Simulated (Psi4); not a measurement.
**BLYP/def2-TZVPPD (core potential) run of SnTe (SMILES [Sn][Te])**

What is the vertical electron affinity of SnTe at BLYP/def2-TZVPPD (core potential)? 

The results are computed with Psi4 1.11.

1 further run of the same task is left out (it didn't finish).

## (1) The molecule

The species is SnTe (2 atoms), meant as a singlet with charge 0. As SMILES, `[Sn][Te]`. Geometry: relaxed at PBE0-D4/def2-TZVP.

Bond lengths: Sn1–Te2 2.518 Å.

## (2) Energy and gradient at BLYP/def2-TZVPPD (core potential)

The input, input.json:

```json
{
  "schema_name": "qcschema_input",
  "schema_version": 1,
  "molecule": {
    "schema_name": "qcschema_molecule",
    "schema_version": 2,
    "symbols": ["Sn", "Te"],
    "geometry": [0.0, 0.0, 0.01783901, 0.0, 0.0, 4.77596153],
    "molecular_charge": 0,
    "molecular_multiplicity": 1,
    "fix_symmetry": "c1",
    "fix_com": true,
    "fix_orientation": true
  },
  "driver": "gradient",
  "model": {
    "method": "blyp",
    "basis": "def2-TZVPPD"
  },
  "keywords": {
    "puream": true,
    "e_convergence": 1e-09,
    "d_convergence": 1e-08,
    "scf_type": "pk",
    "dft_radial_points": 99,
    "dft_spherical_points": 590,
    "scf_properties": ["MULLIKEN_CHARGES", "QUADRUPOLE", "WIBERG_LOWDIN_INDICES"]
  }
}
```

Run with:

```
$ psi4 --qcschema input.json -n 1 --memory 2200MB
```

stdout:

```text
[...]
    !!!  WARNING: ECP capability is in beta. Please check occupations closely.  !!!
[...]
  Running in c1 symmetry.
[...]
  Nuclear repulsion =  110.968138752341346
[...]
  Multiplicity = 1
[...]
  Nalpha       = 23
  Nbeta        = 23
[...]
    Number of basis functions: 115
[...]
   @RKS iter   1:  -481.00640045206615   -1.37754e+00   1.33536e-02 ADIIS/DIIS
[...]
   @RKS iter  15:  -482.29471787306426   -1.23919e-11   2.74244e-09 DIIS
[...]
    Orbital Energies [Eh]
    ---------------------
    Doubly Occupied:
       1A     -6.022405     2A     -4.908287     3A     -4.192819
       4A     -4.192819     5A     -4.192793     6A     -3.288569
       7A     -3.288569     8A     -3.281344     9A     -1.474474
      10A     -1.472988    11A     -1.472988    12A     -1.472613
      13A     -1.472613    14A     -0.948564    15A     -0.948563
      16A     -0.944459    17A     -0.943067    18A     -0.943067
      19A     -0.550495    20A     -0.389029    21A     -0.216001
      22A     -0.207898    23A     -0.207898
[...]
  @RKS Final Energy:  -482.29471787306426
   => Energetics <=
    Nuclear Repulsion Energy =            110.9681387523413463
    One-Electron Energy =               -1065.3092827198265695
    Two-Electron Energy =                 510.7558298996727899
    DFT Exchange-Correlation Energy =     -38.7094038052518172
    Empirical Dispersion Energy =           0.0000000000000000
    VV10 Nonlocal Energy =                  0.0000000000000000
    Total Energy =                       -482.2947178730642577
[...]
 Multipole Moments:
 ------------------------------------------------------------------------------------
     Multipole            Electronic (a.u.)      Nuclear  (a.u.)        Total (a.u.)
 ------------------------------------------------------------------------------------
 L = 1.  Multiply by 2.5417464519 to convert [e a0] to [Debye]
 Dipole X            :          0.0000000            0.0000000            0.0000000
 Dipole Y            :          0.0000000            0.0000000            0.0000000
 Dipole Z            :       -115.8610876          115.0155349           -0.8455526
 Magnitude           :                                                    0.8455526
 L = 2.  Multiply by 1.3450342976 to convert [e a0^2] to [Debye ang]
 Quadrupole XX       :        -38.1312025            0.0000000          -38.1312025
 Quadrupole XY       :         -0.0000000            0.0000000           -0.0000000
[...]
  Mulliken Charges: (a.u.)
   Center  Symbol    Alpha    Beta     Spin     Total
       1    SN    10.84694 10.84694  0.00000  0.30612
       2    TE    12.15306 12.15306  0.00000 -0.30612
   Total alpha = 23.00000, Total beta = 23.00000, Total charge =  0.00000
  Wiberg Bond Indices using Orthogonal Lowdin Orbitals:
[...]
  -Total Gradient:
     Atom            X                  Y                   Z
    ------   -----------------  -----------------  -----------------
       1        0.000000000053     0.000000000131     0.016822390428
       2       -0.000000000053    -0.000000000131    -0.016822278592
[...]
```

The result, in JSON:

```text
{
 "driver": "gradient",
 "model": {
  "method": "blyp",
  "basis": "def2-TZVPPD"
 },
 "success": true,
 "return_result": [5.3243635181277846e-11, 1.3075328612960275e-10, 0.01682239042825745, -5.3261927922758915e-11, -1.3102963183760424e-10, -0.016822278592383638],
 "properties": {
  "calcinfo_nbasis": 115,
  "calcinfo_nmo": 115,
  "calcinfo_nalpha": 23,
  "calcinfo_nbeta": 23,
  "calcinfo_natom": 2,
  "nuclear_repulsion_energy": 110.96813875234135,
  "return_energy": -482.29471787306426,
  "return_gradient": [5.3243635181277846e-11, 1.3075328612960275e-10, 0.01682239042825745, -5.3261927922758915e-11, -1.3102963183760424e-10, -0.016822278592383638],
  "scf_one_electron_energy": -1065.3092827198266,
  "scf_two_electron_energy": 510.7558298996728,
  "scf_xc_energy": -38.70940380525182,
  "scf_dipole_moment": [8.653525190222227e-09, 1.3880150037590638e-08, -0.8455526361625942],
  "scf_total_energy": -482.29471787306426,
  "scf_total_gradient": [5.3243635181277846e-11, 1.3075328612960275e-10, 0.01682239042825745, -5.3261927922758915e-11, -1.3102963183760424e-10, -0.016822278592383638],
  "scf_iterations": 15
 }
}
```

It took 55 s on 1 thread of AMD EPYC 7R43 (Zen 3), shared host; peak memory 0.68 GiB.

## (3) The doublet anion: the energy at UBLYP/def2-TZVPPD (core potential)

The input, snte.xyz:

```xyz
2
SnTe
Sn     0.000000     0.000000     0.009440
Te     0.000000     0.000000     2.527330
```

The input, snte.py:

```python
import psi4

psi4.set_memory(2200000000)
psi4.set_num_threads(1)
psi4.set_output_file('psi4.out', False)

with open('snte.xyz') as f:
    atoms = ''.join(f.readlines()[2:])
m = psi4.geometry('-1 2\n' + atoms + 'symmetry c1')

psi4.set_options({
    'reference': 'uks',
    'puream': True,
    'e_convergence': 1e-09,
    'd_convergence': 1e-08,
    'scf_type': 'pk',
    'dft_radial_points': 99,
    'dft_spherical_points': 590,
    'maxiter': 100,
})

energy_value, wavefunction = psi4.energy('blyp/def2-TZVPPD', return_wfn=True)
psi4.oeprop(wavefunction, 'MAYER_INDICES', 'QUADRUPOLE', 'WIBERG_LOWDIN_INDICES', title='BLYP')
print(f'blyp/def2-TZVPPD energy: {energy_value:.10f} Eh')
```

Run with:

```
$ python snte.py
```

psi4.out:

```text
[...]
    !!!  WARNING: ECP capability is in beta. Please check occupations closely.  !!!
[...]
  Running in c1 symmetry.
[...]
  Nuclear repulsion =  110.968138891595729
[...]
  Multiplicity = 2
[...]
  Nalpha       = 24
  Nbeta        = 23
[...]
    Number of basis functions: 115
[...]
   @UKS iter   1:  -480.81742245593267   -1.08864e+00   1.43411e-02 DIIS/ADIIS
[...]
   @UKS iter  22:  -482.32112147897362   -3.58114e-12   8.64430e-09 DIIS
[...]
   @S^2 Observed:                7.519751348E-01
[...]
    Orbital Energies [Eh]
    ---------------------
    Alpha Occupied:
       1A     -5.829725     2A     -4.699569     3A     -4.001392
       4A     -4.001328     5A     -3.997709     6A     -3.081957
       7A     -3.075242     8A     -3.075052     9A     -1.283660
      10A     -1.282532    11A     -1.279637    12A     -1.279179
      13A     -1.278558    14A     -0.741790    15A     -0.738963
      16A     -0.738423    17A     -0.735303    18A     -0.733315
      19A     -0.362602    20A     -0.197350    21A     -0.032750
      22A     -0.029771    23A     -0.025823    24A      0.059658
    Alpha Virtual:
      25A      0.060319    26A      0.110529    27A      0.121108
[...]
  @UKS Final Energy:  -482.32112147897362
   => Energetics <=
    Nuclear Repulsion Energy =            110.9681388915957285
    One-Electron Energy =               -1074.3971907675968396
    Two-Electron Energy =                 520.0049005851899437
    DFT Exchange-Correlation Energy =     -38.8969701881624417
    Empirical Dispersion Energy =           0.0000000000000000
    VV10 Nonlocal Energy =                  0.0000000000000000
    Total Energy =                       -482.3211214789736232
[...]
 Multipole Moments:
 ------------------------------------------------------------------------------------
     Multipole            Electronic (a.u.)      Nuclear  (a.u.)        Total (a.u.)
 ------------------------------------------------------------------------------------
 L = 1.  Multiply by 2.5417464519 to convert [e a0] to [Debye]
 Dipole X            :         -0.0000001            0.0000000           -0.0000001
 Dipole Y            :         -0.0000000            0.0000000           -0.0000000
 Dipole Z            :         -0.4384295            0.3755312           -0.0628984
 Magnitude           :                                                    0.0628984
 L = 2.  Multiply by 1.3450342976 to convert [e a0^2] to [Debye ang]
 Quadrupole XX       :        -43.6128506            0.0000000          -43.6128506
 Quadrupole XY       :         -0.2561311            0.0000000           -0.2561311
[...]
```

On the terminal:

```text
blyp/def2-TZVPPD energy: -482.3211214790 Eh
```

Run time: 33 s. Hardware: 1 thread of AMD EPYC 7R43 (Zen 3), shared host; peak memory 0.69 GiB.

## (4) Summary of results

At BLYP/def2-TZVPPD (core potential):

```
                                         quantity          value
                       singlet SnTe: total energy  -482.29472 Eh
                      singlet SnTe: dipole moment         2.15 D
                        singlet SnTe: HOMO energy       -5.66 eV
                        singlet SnTe: LUMO energy       -3.15 eV
                      singlet SnTe: HOMO–LUMO gap        2.51 eV
           singlet SnTe: largest force on an atom     0.865 eV/Å
                      doublet anion: total energy  -482.32112 Eh
doublet anion: HOMO energy (highest over α and β)        1.62 eV
 doublet anion: LUMO energy (lowest over α and β)        1.64 eV
                              doublet anion: ⟨S²⟩          0.752
vertical electron affinity (to the doublet anion)       0.718 eV
```

In words: At fixed nuclei the extra electron is bound by 0.72 eV (69.3 kJ/mol). The largest force (singlet SnTe) is 0.87 eV/Å: the shape isn't a stationary point for this species at this level. The HOMO (doublet anion) lies at positive energy, 1.62 eV, as semi-local functionals often give for anions; only total energies tell whether the electron is bound.
